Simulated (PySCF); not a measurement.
# C4H5N3Si: runs on many settings, part 2 of 2

PySCF 2.14.0. Atoms count from 0. The steps go on from the part before.

### 5 Indirect couplings: PBE/MINI

Job settings and geometry (Å):

```
{"job": {"kind": "j", "xc": "PBE", "basis": "MINI", "scf": {"conv": 1e-08, "aux": "def2-universal-jkfit"}}, "charge": 0, "multiplicity": 1}
C     -1.659189    -2.382957     0.335294
C     -0.693739    -1.684471     0.190751
C      0.415359    -0.841163     0.020966
N      1.670823    -1.267881    -0.066036
N      2.373759    -0.169097    -0.215074
N      1.679985     0.947580    -0.232004
C      0.416087     0.578377    -0.084694
Si    -1.009827     1.790341    -0.039025
H     -2.495714    -3.002487     0.461754
H      3.378053    -0.185725    -0.309772
H     -1.694768     1.628909     1.246331
H     -1.920462     1.453498    -1.136451
H     -0.464755     3.135562    -0.189767
```

Level: PBE/MINI indirect spin-spin coupling, non-relativistic, gas phase.

What it wrote:

```text
final grid: 116600 points
cycle   1  E = -604.3677739059  dE =  1.521e+00  |g| = 3.678e-01  |ddm| = 6.395e+00
cycle   2  E = -604.2992100809  dE =  6.856e-02  |g| = 6.028e-01  |ddm| = 1.579e+00
cycle   3  E = -604.4100917407  dE = -1.109e-01  |g| = 1.248e-01  |ddm| = 1.054e+00
cycle   4  E = -604.4142915446  dE = -4.200e-03  |g| = 6.375e-02  |ddm| = 2.821e-01
cycle   5  E = -604.4154349061  dE = -1.143e-03  |g| = 2.620e-02  |ddm| = 1.132e-01
cycle   6  E = -604.4156252157  dE = -1.903e-04  |g| = 9.467e-03  |ddm| = 4.303e-02
cycle   7  E = -604.4156534050  dE = -2.819e-05  |g| = 1.458e-03  |ddm| = 1.449e-02
cycle   8  E = -604.4156539116  dE = -5.066e-07  |g| = 7.288e-04  |ddm| = 3.332e-03
cycle   9  E = -604.4156540842  dE = -1.726e-07  |g| = 2.868e-04  |ddm| = 1.572e-03
cycle  10  E = -604.4156541096  dE = -2.538e-08  |g| = 6.850e-05  |ddm| = 4.715e-04
cycle  11  E = -604.4156541110  dE = -1.362e-09  |g| = 3.198e-05  |ddm| = 1.836e-04
converged SCF energy = -604.4156541110

Indirect spin-spin couplings (Hz)
  i      j    bonds     total        FC       PSO       DSO        SD
  0 C    1 C    1    101.372    96.428     4.784     0.160         -
  0 C    2 C    2      4.979     5.359    -0.292    -0.088         -
  0 C    3 N    3     -1.354    -1.502     0.429     0.024    -0.304
  0 C    4 N    4     -0.876    -0.402    -0.270     0.033    -0.237
  0 C    6 C    3      1.086     1.498    -0.370    -0.042         -
  0 C    7 Si   4      0.188     0.166     0.013     0.014    -0.004
  0 C    8 H    1    139.055   139.166    -0.922     0.811         -
  0 C    9 H    5     -0.185     0.068     0.091    -0.344         -
  0 C   12 H    5     -0.203     0.064    -0.015    -0.253         -
  1 C    2 C    1     68.727    70.894    -2.522     0.355         -
  1 C    3 N    2     -5.611    -5.774     0.085    -0.011     0.089
  1 C    4 N    3     -3.285    -3.363     0.006     0.031     0.041
  1 C    5 N    3      0.200     0.144     0.069     0.030    -0.042
  1 C    6 C    2      3.063     3.034    -0.016     0.044         -
  1 C    7 Si   3      0.040     0.056    -0.014    -0.015     0.013
  1 C    8 H    2     12.898    10.507     3.424    -1.033         -
  1 C    9 H    4     -0.302     0.047     0.083    -0.431         -
  1 C   12 H    4     -0.170     0.030     0.056    -0.256         -
  2 C    3 N    1      5.084     0.881     4.968    -0.145    -0.620
  2 C    4 N    2     -3.176    -2.572    -0.168    -0.019    -0.418
  2 C    5 N    2      0.510    -0.302     0.647    -0.014     0.179
  2 C    6 C    1     21.669    26.307    -5.024     0.386         -
  2 C    7 Si   2     -1.585    -1.518    -0.045    -0.008    -0.015
  2 C    8 H    3      1.208     1.580    -0.021    -0.352         -
  2 C    9 H    3      3.502     4.363    -0.103    -0.758         -
  2 C   10 H    3      0.199     0.176    -0.031     0.054         -
  2 C   11 H    3      0.199     0.177    -0.031     0.053         -
  2 C   12 H    3      2.126     2.360     0.052    -0.286         -
  3 N    4 N    1    -14.464   -11.674    -2.835     0.060    -0.015
  3 N    5 N    2     -0.536     1.683    -2.282    -0.008     0.072
  3 N    6 C    2      0.738    -0.175     0.741    -0.008     0.180
  3 N    7 Si   3     -0.293    -0.324    -0.001    -0.022     0.055
  3 N    8 H    4      0.517     0.237     0.157     0.096     0.028
  3 N    9 H    2     -3.517    -4.987     1.225     0.213     0.031
  3 N   10 H    4      0.190    -0.005     0.103     0.087     0.005
  3 N   11 H    4      0.191    -0.004     0.103     0.087     0.005
  3 N   12 H    4      0.218    -0.010     0.098     0.120     0.010
  4 N    5 N    1    -15.167   -12.494    -2.724     0.060    -0.009
  4 N    6 C    2      0.682     0.942     0.051    -0.014    -0.298
  4 N    7 Si   3      3.143     3.094     0.022    -0.023     0.050
  4 N    9 H    1    -53.691   -52.242    -0.888    -0.611     0.051
  4 N   12 H    4      0.313     0.232     0.005     0.088    -0.012
  5 N    6 C    1     10.132     5.607     5.307    -0.142    -0.640
  5 N    7 Si   2      4.678     4.705    -0.044     0.001     0.016
  5 N    8 H    5      0.175     0.018     0.066     0.108    -0.018
  5 N    9 H    2     -3.004    -4.410     1.154     0.213     0.039
  5 N   10 H    3     -2.117    -2.287     0.080     0.088     0.002
  5 N   11 H    3     -2.115    -2.285     0.080     0.088     0.002
  5 N   12 H    3     -0.263    -0.220     0.025    -0.074     0.006
  6 C    7 Si   1    -40.922   -42.026     2.016    -0.135    -0.777
  6 C    8 H    4     -0.783    -0.460    -0.124    -0.200         -
  6 C    9 H    3      1.738     2.807    -0.304    -0.764         -
  6 C   10 H    2      0.122    -0.104     0.186     0.040         -
  6 C   11 H    2      0.122    -0.104     0.186     0.040         -
  6 C   12 H    2     -0.902    -0.980     0.077     0.001         -
  7 Si   9 H    4      0.295     0.045    -0.009     0.290    -0.032
  7 Si  10 H    1   -121.515  -122.296     1.280    -0.302    -0.197
  7 Si  11 H    1   -121.509  -122.291     1.280    -0.302    -0.197
  7 Si  12 H    1   -121.923  -122.721     1.288    -0.299    -0.191
  8 H    9 H    6     -0.974    -0.017     0.134    -1.092         -
  8 H   10 H    6     -0.248    -0.059    -0.014    -0.175         -
  8 H   11 H    6     -0.249    -0.059    -0.014    -0.177         -
  8 H   12 H    6     -0.810    -0.003     0.077    -0.883         -
  9 H   10 H    5     -1.062     0.042     0.155    -1.258         -
  9 H   11 H    5     -1.061     0.042     0.155    -1.258         -
  9 H   12 H    5     -0.811     0.007     0.119    -0.937         -
 10 H   11 H    2     -3.038    -1.408     0.057    -1.686         -
 10 H   12 H    2     -3.176    -1.394     0.072    -1.854         -
 11 H   12 H    2     -3.176    -1.394     0.072    -1.854         -
```

It took 7.5 s on 1 thread of Intel Xeon Platinum 8559C, shared host.

This basis has no tight s functions, so the Fermi-contact terms are rough.

Couplings of 1 Hz or more, nine at most for each number of bonds, with means over like pairs (isotopes 13C, 1H, 15N, 29Si):

| pair | bonds | J (Hz) | Fermi contact (Hz) | dihedral (°) |
| --- | --- | --- | --- | --- |
| C0–H8 | 1 | 139.1 | 139.2 | – |
| Si7–H10 | 1 | -121.6 | -122.4 | – |
| C0–C1 | 1 | 101.4 | 96.4 | – |
| C1–C2 | 1 | 68.7 | 70.9 | – |
| N4–H9 | 1 | -53.7 | -52.2 | – |
| C6–Si7 | 1 | -40.9 | -42.0 | – |
| C2–C6 | 1 | 21.7 | 26.3 | – |
| N4–N5 | 1 | -15.2 | -12.5 | – |
| N3–N4 | 1 | -14.5 | -11.7 | – |
| C1–H8 | 2 | 12.9 | 10.5 | – |
| C1–N3 | 2 | -5.6 | -5.8 | – |
| C0–C2 | 2 | 5.0 | 5.4 | – |
| N5–Si7 | 2 | 4.7 | 4.7 | – |
| N3–H9 | 2 | -3.5 | -5.0 | – |
| C2–N4 | 2 | -3.2 | -2.6 | – |
| H10–H11 | 2 | -3.1 | -1.4 | – |
| C1–C6 | 2 | 3.1 | 3.0 | – |
| N5–H9 | 2 | -3.0 | -4.4 | – |
| C2–H9 | 3 | 3.5 | 4.4 | -180 |
| C1–N4 | 3 | -3.3 | -3.4 | -180 |
| N4–Si7 | 3 | 3.1 | 3.1 | 180 |
| C6–H9 | 3 | 1.7 | 2.8 | 180 |
| N5–H10 | 3 | -1.5 | -1.6 | – |
| C0–N3 | 3 | -1.4 | -1.5 | – |
| C2–H8 | 3 | 1.2 | 1.6 | – |
| C0–C6 | 3 | 1.1 | 1.5 | – |

The spin-dipole term was solved for some atoms only; pairs without it lack that part.

Quadrupole couplings from the field gradients of the same density:

| atom | isotope | eQq/h (MHz) | η |
| --- | --- | --- | --- |
| N5 | 14N | -5.905 | 0.86 |
| N3 | 14N | -5.700 | 0.90 |
| N4 | 14N | -5.693 | 0.65 |

Shifts (PBE0/pcSseg-1, scaled to CDCl3 for protons on carbon, raw for the others) and these couplings together give the proton spectrum at 600 MHz below.

1H NMR δ 11.10 (br s, 1H), 4.61 (s, 3H), 3.02 (s, 1H).

### 6 Spin-spin couplings: PBE0/SBKJC-VDZ

Same as in step 5 but for these lines:

```diff
@@ -1,2 +1,2 @@
-{"job": {"kind": "j", "xc": "PBE", "basis": "MINI", "scf": {"conv": 1e-08, "aux": "def2-universal-jkfit"}}, "charge": 0, "multiplicity": 1}
+{"job": {"kind": "j", "xc": "PBE0", "basis": "SBKJC-VDZ", "scf": {"max_cycle": 96}}, "charge": -2, "multiplicity": 2}
 C     -1.659189    -2.382957     0.335294
```

With the program's defaults for keys left out, this is: PBE0/SBKJC-VDZ.

What it wrote:

```text
RuntimeError: Electron number 42 and spin 1 are not consistent
Note mol.spin = 2S = Nalpha - Nbeta, not 2S+1
```

Wall time 0.03 s (1 thread of Intel Xeon Platinum 8559C, shared host).

Why it failed: Charge and multiplicity don't fit the number of electrons: an even count needs an odd multiplicity, and the reverse. The remedy is to mend the charge or the multiplicity.

### 7 Comparing the runs: NMR shifts

Shifts (ppm) of some atoms, chosen among heavy atoms and hydrogens apart, with basis size and wall time:

| run | C6 | H9 | H8 | N5 | N3 | N4 | Si7 | functions | time |
| --- | --- | --- | --- | --- | --- | --- | --- | --- | --- |
| PBE0/pcSseg-1 | 147.9 | 11.10 | 3.10 | 378.4 | 373.6 | 268.4 | -84.2 | 168 | 21 s |
| KT2/pcSseg-0 | 140.6 | 10.05 | 3.40 | 367.8 | 361.6 | 252.9 | -118.5 | 86 | 11 s |

### 8 Results

The summary covers parts 1 to 2.

```
                                                              quantity                                            value
                                13C shifts against TMS (PBE0/pcSseg-1)                     147.9, 142.3, 94.2, 79.1 ppm
1H shifts against TMS (PBE0/pcSseg-1, means over atoms taken as alike)                            11.10, 4.61, 3.10 ppm
                                15N shifts against NH3 (PBE0/pcSseg-1)                          378.4, 373.6, 268.4 ppm
                               29Si shifts against TMS (PBE0/pcSseg-1)                                        -84.2 ppm
                                       lowest singlet (PBE0/def2-SVPD)                      5.70 eV (217 nm), f = 0.187
                                                        lowest triplet                                          4.06 eV
                              largest coupling of the table (PBE/MINI)                          1J(C,H) C0–H8, 139.1 Hz
                                             range of the shift of Si7                              -118.5 to -84.2 ppm
                                         property runs in this session  5, of which 1 failed and 1 gave unsound results
```

**Reading.** Single values in the summary come from the first run of each kind that ended normally (PBE0/pcSseg-1; PBE0/def2-SVPD; PBE/MINI), which need not be the best level. A minimal basis gives no usable values, so read them as a test of settings alone. NICS(1)zz of -34 ppm above the planar ring from C2 marks a diatropic (aromatic) ring current. The lowest singlet, at 5.70 eV, is HOMO→LUMO 0.86 and is bright. The lowest triplet lies 1.64 eV below the lowest singlet (triplets in Tamm-Dancoff, singlets in full TDDFT). In the run at PBE/MINI, the largest coupling of the table is C0–H8, 139.1 Hz, of which the Fermi-contact term gives 139.2 Hz. Across the 2 runs the shift of Si7 moves most, between -118.5 (KT2/pcSseg-0) and -84.2 ppm (PBE0/pcSseg-1). Couplings from bases without tight functions are rough.
